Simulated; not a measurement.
**CsTl3W: what a guessed cell relaxes into**

The task: take a trial cell of CsTl3W to zero force and stress.

Computed with an electronic-structure code (DFT PBE, scalar-relativistic, plane waves, PAW, unless a step's input says otherwise).

3 further runs of the same task are left out: 2 that didn't finish, 1 set aside as unsound or not needed.

### 1 The starting structure

The structure is cubic, space group Pm-3m (No. 221). Conventional cell: a = 5.264 Å, b = 5.264 Å, c = 5.264 Å, α = 90.00°, β = 90.00°, γ = 90.00°. Cs (site symmetry m-3m) has 6 Tl at 2.63 Å as nearest neighbours. Around Tl (site symmetry 4/mmm) lie 2 Cs at 2.63 Å. Around W (site symmetry m-3m) lie 12 Tl at 3.72 Å.

As a file:

```xyz
5
Lattice="5.2644 0.0000 0.0000 0.0000 5.2644 0.0000 0.0000 0.0000 5.2644" Properties=species:S:1:pos:R:3 pbc="T T T"
Cs    2.6322    2.6322    2.6322
Tl    0.0000    2.6322    2.6322
Tl    2.6322    0.0000    2.6322
Tl    2.6322    2.6322    0.0000
W     0.0000    0.0000    0.0000
```

The cell is invented: species swapped into a database cell of Mn3GaN (Pm-3m, No. 221), with Tl on the Mn sites, W on the Ga sites and Cs on the N sites. Lengths come from tabulated atomic sizes and are only a guess.

### 2 Probe: one point on a coarse mesh

The input, input.yaml:

```yaml
crystal:
  lattice:
    - [5.2643648, 0.0, 0.0]
    - [0.0, 5.2643648, 0.0]
    - [0.0, 0.0, 5.2643648]
  atoms:
    - { symbol: Cs, position: [0.5, 0.5, 0.5] }
    - { symbol: Tl, position: [0.0, 0.5, 0.5] }
    - { symbol: Tl, position: [0.5, 0.0, 0.5] }
    - { symbol: Tl, position: [0.5, 0.5, 0.0] }
    - { symbol: W, position: [0.0, 0.0, 0.0] }
basis:
  ecutwfc: 420
kpoints:
  mp_grid: { grid: [4, 4, 4] }
hamiltonian:
  xc: pbe
scf:
  occupations: { method: gaussian, width: 0.1 }
  lower_state_search: "off"
output:
  forces: true
  stress: true
  eigenvalues: true
```

The run is started by

```sh
dft run input.yaml --threads 1 --pin off --max-ram 2048MiB --backend cpu --events-out ev --progress --plain --runs-dir out
```

Standard output (excerpt; [...] marks lines left out):

```text
[...]
SCF converged after 9 iterations
Free energy (F): -50372.347076 eV
[...]
E sigma→0 (E₀):  -50372.319649 eV
Entropy (-TS):   -0.054854 eV (-10.971 meV/atom)
Fermi energy:    10.843817 eV
[...]
--- Forces (eV/Å), atoms counted from 1 ---
  atom   1  Cs     0.00000000     0.00000000    -0.00000000
  atom   2  Tl     0.00000000     0.00000000    -0.00000000
  atom   3  Tl    -0.00000000    -0.00000000     0.00000000
  atom   4  Tl     0.00000000     0.00000000     0.00000000
  atom   5  W     -0.00000000    -0.00000000     0.00000000
[...]
--- Stress (GPa, compression-positive) ---
       18.916751       0.000000       0.000000
       -0.000000      18.916751       0.000000
        0.000000      -0.000000      18.916751
  P = ⅓ Tr σ = 18.9168 GPa (189.168 kbar)
--- Band table (eV; the first three rows and the last of 10) ---
[...]
```

Wall time 3.5 s (1 thread of Arm Neoverse V2, shared host); peak memory 0.4 GiB.

The probe gives pressure 18.9 GPa, largest force 0.00 eV/Å, gap on this mesh none (metal). A cheap, loose relaxation comes first.

### 3 Rough relaxation on the coarse mesh

Changes to input.yaml since step 2:

```diff
@@ -24 +24,6 @@
   eigenvalues: true
+relax:
+  adjacent_minimum: "off"
+  f_tol: 0.04
+  max_steps: 70
+  cell: { stress_tol: 0.4 }
```

The run is started by

```sh
dft run input.yaml --threads 1 --pin off --max-ram 2048MiB --backend cpu --events-out ev --progress --plain --runs-dir out
```

Standard output:

```text
Warning: RAYON_NUM_THREADS=1 ignored (pool sized by the plan → 1); use --threads N
Engine: dft, aarch64-unknown-linux-gnu
Pseudopotentials: kind: paw
Pseudopotential: Cs, paw, valence charge 9, recommended cutoff 420 eV (normal), Cs.paw
Pseudopotential: Tl, paw, valence charge 13, recommended cutoff 420 eV (normal), Tl.paw
Pseudopotential: W, paw, valence charge 14, recommended cutoff 420 eV (normal), W.paw
Functional definition: PBE
  parameter kappa = 0.804
  parameter beta = 0.06672455060314922
  exchange = pbe_x(kappa = kappa, mu = beta*pi^2/3)
  correlation = pbe_c(beta = beta)
Crystal: 5 atoms, lattice volume = 145.894 Å³
Basis set: ecut = 420 eV, 2897 PW (Γ), exchange–correlation on 72×72×72 points (8 copies of the dense FFT grid, shifted against one another)
Bands: 38, of which v1, the nominal top of the filled ones, is band 31 counted from 1 (30 counted from 0)
Symmetry: 48 space group operations
Space group: Pm-3m (ITA 221), of the structure as read, at distance tolerance 5.3e-5 Å
k-points: 10 of 64
Non-local potential: Cs, projectors of the file, l = 0: 3, l = 1: 2, l = 2: 2, l = 3: 2
Non-local potential: Tl, projectors of the file, l = 0: 2, l = 1: 2, l = 2: 2, l = 3: 1
Non-local potential: W, projectors of the file, l = 0: 3, l = 1: 2, l = 2: 2, l = 3: 1
PAW form: soft (Blöchl's): semilocal exchange-correlation on the pseudo side does not see the compensation charge
PAW one-centre angular grid: Cs, 194 points (default); XC on 64 Gauss nodes
PAW one-centre angular grid: Tl, 590 points (default); XC on 64 Gauss nodes
PAW one-centre angular grid: W, 590 points (default); XC on 64 Gauss nodes
Initial density: superposition of atomic densities (neutral atoms: chi_scale 0, normalization atom), corrected by the library's trained network
Initial wavefunctions: pseudopotential atomic-orbital guess
Functional: x = pbe(κ = 0.804, μ = 0.2195149727645171), c = pbe(β = 0.06672455060314922)
SCF iter   1: F=—  HF=-50373.053210 eV  |F-HF|=—  |Δ(HF+E_count)|=         —  Δρ=4.10e-2  dr2=1.08e1  ethr=1.77e-3  ⟨swp⟩=8.8  Hψ=1937  notcnv=0
preconditioner: auto → Kerker (q_TF=auto, 2.366 Å⁻¹)  [metal: Δε(μ)=0.017 eV  Ē_g=10.886 eV  σ=0.100 eV  W_gap=0.10  n_scr=26 (ndim 8)  ℏωp=22.2 eV  f_vac=0.000  D(μ)=12.39/eV (n_scr^D=146)]
SCF iter   2: F=—  HF=-50372.449366 eV  |F-HF|=—  |Δ(HF+E_count)|=   6.04e-1  Δρ=1.26e-2  dr2=7.49e-1  ethr=1.77e-3  ⟨swp⟩=3.0  Hψ=558  notcnv=0  defer=4
SCF iter   3: F=—  HF=-50372.367083 eV  |F-HF|=—  |Δ(HF+E_count)|=   8.23e-2  Δρ=4.36e-3  dr2=9.30e-2  ethr=1.21e-3  ⟨swp⟩=2.0  Hψ=427  notcnv=0  defer=4
SCF iter   4: F=—  HF=-50372.347567 eV  |F-HF|=—  |Δ(HF+E_count)|=   1.95e-2  Δρ=1.13e-3  dr2=3.51e-3  ethr=1.50e-4  ⟨swp⟩=2.0  Hψ=635  notcnv=0  defer=4
SCF iter   5: F=—  HF=-50372.347052 eV  |F-HF|=—  |Δ(HF+E_count)|=   5.15e-4  Δρ=3.58e-4  dr2=4.90e-4  ethr=5.66e-6  ⟨swp⟩=2.1  Hψ=583  notcnv=0  defer=4
SCF iter   6: F=—  HF=-50372.347007 eV  |F-HF|=—  |Δ(HF+E_count)|=   4.51e-5  Δρ=1.21e-4  dr2=6.06e-5  ethr=7.91e-7  ⟨swp⟩=2.1  Hψ=477  notcnv=0  defer=4
SCF iter   7: F=—  HF=-50372.347076 eV  |F-HF|=—  |Δ(HF+E_count)|=   6.91e-5  Δρ=3.52e-5  dr2=4.63e-6  ethr=9.77e-8  ⟨swp⟩=1.6  Hψ=390  notcnv=0  defer=4
SCF iter   8: F=—  HF=-50372.347076 eV  |F-HF|=—  |Δ(HF+E_count)|=   8.97e-8  Δρ=1.27e-5  dr2=3.90e-7  ethr=7.47e-9  ⟨swp⟩=2.6  Hψ=628  notcnv=0  defer=4
SCF iter   9: F=-50372.347076 eV  HF=-50372.347076 eV  |F-HF|=6.65e-9  |Δ(HF+E_count)|=   2.42e-8  Δρ=3.14e-6  dr2=2.06e-8  ethr=1.61e-10  ⟨swp⟩=7.8  Hψ=1648  notcnv=0
SCF 1 converged in 9 iterations: F = -50372.347076 eV  dr2 = 2.06e-8
relax step   1: F+E_penalty+E_count = -50372.34707607 eV  Δ(F+E_penalty+E_count) = +0.000e0 eV  max|allowed force component| = 7.084e-29 eV/Å  Δτ_max = 0.0000 Å  P = +18.917 GPa  Ω = 145.894 Å³  (9 SCF iters, dr2 threshold 1.00e-7 eV, accepted)
Crystal: 5 atoms, lattice volume = 168.288 Å³
Basis set: ecut = 420 eV, 3287 PW (Γ), exchange–correlation on 72×72×72 points (8 copies of the dense FFT grid, shifted against one another)
Initial density: handed on by an earlier stage of this run
Initial wavefunctions: those handed on with the density
SCF iter   1: F=—  HF=-50374.461702 eV  |F-HF|=—  |Δ(HF+E_count)|=         —  Δρ=2.23e-2  dr2=3.20e0  ethr=3.10e-3  ⟨swp⟩=8.2  Hψ=1628  notcnv=0
preconditioner: auto → Kerker (q_TF=auto, 2.310 Å⁻¹)  [metal: Δε(μ)=0.045 eV  Ē_g=10.181 eV  σ=0.100 eV  W_gap=0.24  n_scr=32 (ndim 8)  ℏωp=20.6 eV  f_vac=0.000  D(μ)=13.86/eV (n_scr^D=170)]
SCF iter   2: F=—  HF=-50374.273587 eV  |F-HF|=—  |Δ(HF+E_count)|=   1.88e-1  Δρ=1.08e-2  dr2=7.74e-1  ethr=3.10e-3  ⟨swp⟩=1.0  Hψ=460  notcnv=0
SCF iter   3: F=—  HF=-50374.232080 eV  |F-HF|=—  |Δ(HF+E_count)|=   4.15e-2  Δρ=3.06e-3  dr2=5.04e-2  ethr=1.25e-3  ⟨swp⟩=1.9  Hψ=413  notcnv=0  defer=5
SCF iter   4: F=—  HF=-50374.229889 eV  |F-HF|=—  |Δ(HF+E_count)|=   2.19e-3  Δρ=6.50e-4  dr2=2.82e-3  ethr=8.13e-5  ⟨swp⟩=1.3  Hψ=426  notcnv=0  defer=3
SCF iter   5: F=—  HF=-50374.229757 eV  |F-HF|=—  |Δ(HF+E_count)|=   1.32e-4  Δρ=3.01e-4  dr2=6.41e-4  ethr=4.55e-6  ⟨swp⟩=1.5  Hψ=384  notcnv=0  defer=3
SCF iter   6: F=—  HF=-50374.229717 eV  |F-HF|=—  |Δ(HF+E_count)|=   3.98e-5  Δρ=8.06e-5  dr2=4.44e-5  ethr=1.03e-6  ⟨swp⟩=1.4  Hψ=380  notcnv=0  defer=3
SCF iter   7: F=—  HF=-50374.229829 eV  |F-HF|=—  |Δ(HF+E_count)|=   1.12e-4  Δρ=6.75e-6  dr2=7.32e-8  ethr=8.06e-10  ⟨swp⟩=6.7  Hψ=1864  notcnv=0
SCF iter   8: F=-50374.229829 eV  HF=-50374.229829 eV  |F-HF|=7.44e-8  |Δ(HF+E_count)|=   1.58e-8  Δρ=3.57e-6  dr2=8.79e-8  ethr=1.18e-10  ⟨swp⟩=1.9  Hψ=1131  notcnv=0
SCF 2 converged in 8 iterations: F = -50374.229829 eV  dr2 = 8.79e-8
relax step   2: F+E_penalty+E_count = -50374.22982925 eV  Δ(F+E_penalty+E_count) = -1.883e0 eV  max|allowed force component| = 1.341e-29 eV/Å  Δτ_max = 0.0000 Å  P = +9.221 GPa  Ω = 168.288 Å³  energy of the carried Pulay correction = -5.180e-3 eV  (8 SCF iters, dr2 threshold 5.00e-7 eV, accepted)
Crystal: 5 atoms, lattice volume = 192.864 Å³
Basis set: ecut = 420 eV, 3791 PW (Γ), exchange–correlation on 72×72×72 points (8 copies of the dense FFT grid, shifted against one another)
SCF iter   1: F=—  HF=-50375.470201 eV  |F-HF|=—  |Δ(HF+E_count)|=         —  Δρ=2.41e-2  dr2=4.52e0  ethr=3.10e-3  ⟨swp⟩=8.3  Hψ=1522  notcnv=0
preconditioner: auto → Kerker (q_TF=auto, 2.258 Å⁻¹)  [metal: Δε(μ)=0.007 eV  Ē_g=9.881 eV  σ=0.100 eV  W_gap=0.04  n_scr=32 (ndim 8)  ℏωp=19.3 eV  f_vac=0.000  D(μ)=14.32/eV (n_scr^D=170)]
SCF iter   2: F=—  HF=-50375.242675 eV  |F-HF|=—  |Δ(HF+E_count)|=   2.28e-1  Δρ=1.15e-2  dr2=1.08e0  ethr=3.10e-3  ⟨swp⟩=1.0  Hψ=460  notcnv=0
SCF iter   3: F=—  HF=-50375.182287 eV  |F-HF|=—  |Δ(HF+E_count)|=   6.04e-2  Δρ=2.31e-3  dr2=2.68e-2  ethr=1.74e-3  ⟨swp⟩=1.5  Hψ=386  notcnv=0  defer=2
SCF iter   4: F=—  HF=-50375.182944 eV  |F-HF|=—  |Δ(HF+E_count)|=   6.57e-4  Δρ=9.53e-4  dr2=8.37e-3  ethr=4.32e-5  ⟨swp⟩=1.4  Hψ=448  notcnv=0  defer=2
SCF iter   5: F=—  HF=-50375.182558 eV  |F-HF|=—  |Δ(HF+E_count)|=   3.86e-4  Δρ=1.49e-4  dr2=1.92e-4  ethr=1.35e-5  ⟨swp⟩=1.3  Hψ=380  notcnv=0  defer=2
SCF iter   6: F=—  HF=-50375.182633 eV  |F-HF|=—  |Δ(HF+E_count)|=   7.47e-5  Δρ=3.58e-5  dr2=6.02e-6  ethr=3.09e-7  ⟨swp⟩=1.9  Hψ=548  notcnv=0  defer=2
SCF iter   7: F=—  HF=-50375.182634 eV  |F-HF|=—  |Δ(HF+E_count)|=   1.09e-6  Δρ=3.07e-5  dr2=9.01e-6  ethr=8.06e-10  ⟨swp⟩=7.9  Hψ=1725  notcnv=0
SCF iter   8: F=—  HF=-50375.182634 eV  |F-HF|=—  |Δ(HF+E_count)|=   3.43e-7  Δρ=9.86e-6  dr2=8.75e-7  ethr=9.71e-9  ⟨swp⟩=1.2  Hψ=379  notcnv=0
SCF iter   9: F=-50375.182634 eV  HF=-50375.182634 eV  |F-HF|=1.23e-8  |Δ(HF+E_count)|=   1.91e-8  Δρ=1.90e-6  dr2=1.76e-8  ethr=8.06e-10  ⟨swp⟩=4.0  Hψ=1038  notcnv=0
SCF 3 converged in 9 iterations: F = -50375.182634 eV  dr2 = 1.76e-8
relax step   3: F+E_penalty+E_count = -50375.18263364 eV  Δ(F+E_penalty+E_count) = -9.528e-1 eV  max|allowed force component| = 2.259e-29 eV/Å  Δτ_max = 0.0000 Å  P = +3.826 GPa  Ω = 192.864 Å³  energy of the carried Pulay correction = -9.990e-3 eV  (9 SCF iters, dr2 threshold 5.00e-7 eV, accepted)
[... 12 lines left out ...]
relax step   4: F+E_penalty+E_count = -50375.49710283 eV  Δ(F+E_penalty+E_count) = -3.145e-1 eV  max|allowed force component| = 1.183e-29 eV/Å  Δτ_max = 0.0000 Å  P = +0.955 GPa  Ω = 215.070 Å³  energy of the carried Pulay correction = -1.373e-2 eV  (8 SCF iters, dr2 threshold 5.00e-7 eV, accepted)
[... 12 lines left out ...]
relax step   5: F+E_penalty+E_count = -50375.52273903 eV  Δ(F+E_penalty+E_count) = -2.564e-2 eV  max|allowed force component| = 3.739e-29 eV/Å  Δτ_max = 0.0000 Å  P = +0.066 GPa  Ω = 223.625 Å³  energy of the carried Pulay correction = -1.504e-2 eV  (7 SCF iters, dr2 threshold 5.00e-7 eV, accepted)
[... 13 lines left out ...]
relax step   6: F+E_penalty+E_count = -50375.59755661 eV  Δ(F+E_penalty+E_count) = -7.482e-2 eV  max|allowed force component| = 1.699e-29 eV/Å  Δτ_max = 0.0000 Å  P = +0.787 GPa  Ω = 223.625 Å³  stress off target by 7.87e-1 GPa  SCF on the basis re-selected at this cell (its energy is not comparable with the rows above)  (7 SCF iters)
[... 13 lines left out ...]
relax step   7: F+E_penalty+E_count = -50375.62406359 eV  Δ(F+E_penalty+E_count) = -2.651e-2 eV  max|allowed force component| = 1.117e-28 eV/Å  Δτ_max = 0.0000 Å  P = +0.334 GPa  Ω = 231.604 Å³  energy of the carried Pulay correction = -9.689e-4 eV  (7 SCF iters, dr2 threshold 5.00e-7 eV, accepted)
iter 1 solved again at ethr=5.07e-5 eV; its pass at ethr=3.10e-3 eV (dr2=3.14e-2 eV) is discarded
SCF iter   1: F=—  HF=-50375.624646 eV  |F-HF|=—  |Δ(HF+E_count)|=         —  Δρ=6.86e-5  dr2=3.19e-6  ethr=5.07e-5  ⟨swp⟩=2.0  Hψ=2126  notcnv=0
eigensolver tolerance schedule: the retry pair's looser diagonalisation over-reported the residual by 9852.78 of it (diagonalisation noise at an unbounded share of the residual, at the tolerance the schedule requests for it); recorded, not acted on — ethr = c·dr2/N_el stays at c = 1.0e-1
preconditioner: auto → Kerker (q_TF=auto, 2.190 Å⁻¹)  [metal: Δε(μ)=0.025 eV  Ē_g=9.813 eV  σ=0.100 eV  W_gap=0.14  n_scr=32 (ndim 8)  ℏωp=17.6 eV  f_vac=0.000  D(μ)=14.74/eV (n_scr^D=170)]
SCF iter   2: F=—  HF=-50375.624870 eV  |F-HF|=—  |Δ(HF+E_count)|=   2.24e-4  Δρ=3.60e-5  dr2=9.56e-7  ethr=5.14e-9  ⟨swp⟩=2.9  Hψ=932  notcnv=0
SCF iter   3: F=—  HF=-50375.624892 eV  |F-HF|=—  |Δ(HF+E_count)|=   2.24e-5  Δρ=2.26e-5  dr2=3.23e-7  ethr=1.54e-9  ⟨swp⟩=1.1  Hψ=404  notcnv=0
SCF iter   4: F=—  HF=-50375.624908 eV  |F-HF|=—  |Δ(HF+E_count)|=   1.53e-5  Δρ=3.04e-6  dr2=3.12e-8  ethr=5.21e-10  ⟨swp⟩=2.1  Hψ=607  notcnv=0
SCF iter   5: F=—  HF=-50375.624908 eV  |F-HF|=—  |Δ(HF+E_count)|=   1.06e-7  Δρ=8.05e-7  dr2=4.60e-9  ethr=5.03e-11  ⟨swp⟩=2.0  Hψ=417  notcnv=0
SCF iter   6: F=-50375.624908 eV  HF=-50375.624908 eV  |F-HF|=2.84e-10  |Δ(HF+E_count)|=   1.33e-9  Δρ=3.32e-7  dr2=6.30e-10  ethr=5.16e-12  ⟨swp⟩=5.0  Hψ=1282  notcnv=0
SCF 8 converged in 6 iterations: F = -50375.624908 eV  dr2 = 6.30e-10
relax step   8: F+E_penalty+E_count = -50375.62490785 eV  Δ(F+E_penalty+E_count) = -8.443e-4 eV  max|allowed force component| = 2.391e-28 eV/Å  Δτ_max = 0.0000 Å  P = +0.332 GPa  Ω = 231.604 Å³  stress off target by 3.32e-1 GPa  SCF on the basis re-selected at this cell (its energy is not comparable with the rows above)  (6 SCF iters)
basis re-selected at this cell: Δ(F+E_penalty+E_count) = -8.443e-4 eV, ΔP = -0.002 GPa vs the last step (what re-selecting the basis moved, of the pressure what is left beyond the Pulay correction that the steps carried, after the strain that the cell walked since its last selection, with what the two solves' SCF thresholds leave and, on support functions, any second-order correction that the steps lacked; it is no measure of the basis error at this ecutwfc). This SCF's stress stands 3.32e-1 GPa from its target on what of the cell is left free (relax.cell.stress_tol is 4.00e-1 GPa) and its largest allowed force component is 2.39e-28 eV/Å (relax.f_tol is 4.00e-2 eV/Å): within both
SCF converged after 6 iterations
Free energy (F): -50375.624908 eV
Harris-Foulkes:  -50375.624908 eV  (|F-HF|=2.84e-10)
Internal energy: -50375.551209 eV  (E = F + TS)
E sigma→0 (E₀):  -50375.588058 eV
Entropy (-TS):   -0.073699 eV (-14.740 meV/atom)
Fermi energy:    5.670668 eV
--- Per-component energies (eV) ---
  E_band       = -542.734134
  E_kinetic    = 1578.522756
  E_local      = -5304.283727  (includes V_loc(G=0)·N_el)
  E_nonlocal   = 989.555057
  E_hartree    = 1964.863615
  E_xc         = -1123.437136
  E_vxc        = -777.815194  (∫ρ·V_xc dr)
  E_paw        = -44118.691112  (= ΣΔE_a)
  E_vpaw       = -958.439822  (= ΣTr[D̂ρ^β])
  E_aug_tail   = 0.000041  (compensation charges beyond the density's cutoff)
  E_ewald      = -4362.080703
  E_smearing   = -0.073699  (= −TS)
  E_closure    = 0.000000  (closes the sum)
  Σ components = -50375.624908   (vs F -50375.624908, Δ=0.00e0)
--- Forces (eV/Å), atoms counted from 1 ---
  atom   1  Cs    -0.00000000    -0.00000000     0.00000000
  atom   2  Tl     0.00000000     0.00000000     0.00000000
  atom   3  Tl    -0.00000000    -0.00000000    -0.00000000
  atom   4  Tl     0.00000000     0.00000000     0.00000000
  atom   5  W      0.00000000    -0.00000000     0.00000000
  max |Σ_I F_I| component: 2.35e-28 eV/Å
--- Stress (GPa, compression-positive) ---
        0.332200      -0.000000       0.000000
       -0.000000       0.332200      -0.000000
        0.000000       0.000000       0.332200
  P = ⅓ Tr σ = 0.3322 GPa (3.322 kbar)
--- Band table (eV; the first three rows and the last of 10) ---
  k-point 0: bands = ["-68.6816", "-32.8544", "-32.8544", "-32.8544", "-17.7606", "-6.6494", "-6.6494", "-6.5312", "-6.5312", "-6.5312", "-6.5086", "-6.3997", "-6.3997", "-6.3997", "-6.2369", "-6.2369", "-6.2110", "-6.2110", "-6.2110", "-6.1773", "-4.9618", "-4.9618", "-4.9618", "-1.3645", "-0.3958", "-0.3958", "4.6761", "5.6846", "5.6846", "5.6846", "5.7106", "5.7106", "5.8654", "5.8654", "5.8654", "7.6663", "7.6663", "7.6663"]
  k-point 1: bands = ["-68.6816", "-32.8544", "-32.8544", "-32.8544", "-17.7534", "-6.9140", "-6.6493", "-6.5498", "-6.5307", "-6.5261", "-6.5261", "-6.4313", "-6.4313", "-6.3997", "-6.2360", "-6.2290", "-6.2115", "-6.2113", "-6.2113", "-6.1845", "-4.9190", "-4.9190", "-4.7394", "-1.1466", "-0.3801", "-0.0776", "4.1512", "5.4380", "5.4380", "5.4996", "5.6946", "5.7668", "5.9815", "5.9815", "6.5025", "7.4193", "7.4193", "7.6945"]
  k-point 2: bands = ["-68.6816", "-32.8544", "-32.8544", "-32.8544", "-17.7462", "-7.1473", "-6.6491", "-6.5547", "-6.5302", "-6.5156", "-6.5156", "-6.4671", "-6.4671", "-6.3997", "-6.2351", "-6.2167", "-6.2119", "-6.2116", "-6.2116", "-6.1960", "-4.8775", "-4.8775", "-4.5888", "-1.0060", "-0.3642", "0.4342", "3.9424", "5.3138", "5.3170", "5.3170", "5.7048", "5.7557", "5.8327", "5.8870", "5.8870", "7.4945", "7.4945", "7.7136"]
  k-point 9: bands = ["-68.6816", "-32.8544", "-32.8544", "-32.8544", "-17.7173", "-7.2014", "-7.2014", "-7.2014", "-6.4763", "-6.4763", "-6.4763", "-6.4532", "-6.4532", "-6.4532", "-6.2402", "-6.2079", "-6.2079", "-6.2079", "-6.1994", "-6.1994", "-4.4616", "-4.4616", "-4.4616", "0.5811", "0.5811", "0.5811", "4.3146", "4.3146", "4.3146", "4.3269", "5.1034", "5.8057", "5.8057", "5.8057", "5.8464", "5.8464", "6.0787", "6.0787"]
--- Relaxed structure (6 steps of the walk, 6 accepted, 2 SCFs on fresh bases) ---
  F+E_penalty+E_count = -50375.62490785 eV   max|allowed force component| = 2.391e-28 eV/Å   (the final SCF, on the basis selected at the relaxed cell)
  cell:  # Å, volume = 231.6038 Å³
    - [6.141133661009613, 3.600084672086349e-33, -2.567906592516317e-34]
    - [-5.085658759397544e-34, 6.141133661009613, 0.0]
    - [3.081487911019577e-33, 5.135813185032629e-34, 6.141133661009614]
  atoms:
    - { symbol: Cs, position: [0.49999999999999994, 0.49999999999999994, 0.49999999999999994] }
    - { symbol: Tl, position: [1.218523275336763e-35, 0.49999999999999994, 0.49999999999999994] }
    - { symbol: Tl, position: [0.49999999999999994, -6.840498136921828e-36, 0.49999999999999994] }
    - { symbol: Tl, position: [0.49999999999999994, 0.49999999999999994, -5.811565269129894e-37] }
    - { symbol: W, position: [-1.868275326760806e-35, 1.4976689514040702e-35, 8.574440559170105e-38] }
```

Wall time 33 s (1 thread of Arm Neoverse V2, shared host); peak memory 0.48 GiB.

Step by step:

| step | E - E(step 1) (eV/cell) | largest force component (eV/Å) | pressure (GPa) | volume (Å³) |
| --- | --- | --- | --- | --- |
| 1 | 0.0000 | 0.0000 | 18.92 | 145.89 |
| 2 | -1.8828 | 0.0000 | 9.22 | 168.29 |
| 3 | -2.8356 | 0.0000 | 3.83 | 192.86 |
| 4 | -3.1500 | 0.0000 | 0.95 | 215.07 |
| 5 | -3.1757 | 0.0000 | 0.07 | 223.62 |
| 6 | -3.2505 | 0.0000 | 0.79 | 223.62 |
| 7 | -3.2770 | 0.0000 | 0.33 | 231.60 |
| 8 | -3.2778 | 0.0000 | 0.33 | 231.60 |

Step 1 is the start. Steps 6, 8 each repeat the geometry before them on a plane-wave basis chosen anew, so the energy can jump there without any move.

|  | before | after | change |
| --- | --- | --- | --- |
| a (Å) | 5.264 | 6.141 | +16.7 % |
| b (Å) | 5.264 | 6.141 | +16.7 % |
| c (Å) | 5.264 | 6.141 | +16.7 % |
| volume (Å³/atom) | 29.18 | 46.32 | +58.7 % |
| shortest distance (Å) | 2.632 | 3.071 | +16.7 % |
| space group (0.01 Å) | Pm-3m | Pm-3m | same |

Forces and stress were held to the start's 48 operations: a distortion of lower symmetry was not tested.

(Part 1 of 2 ends here.)
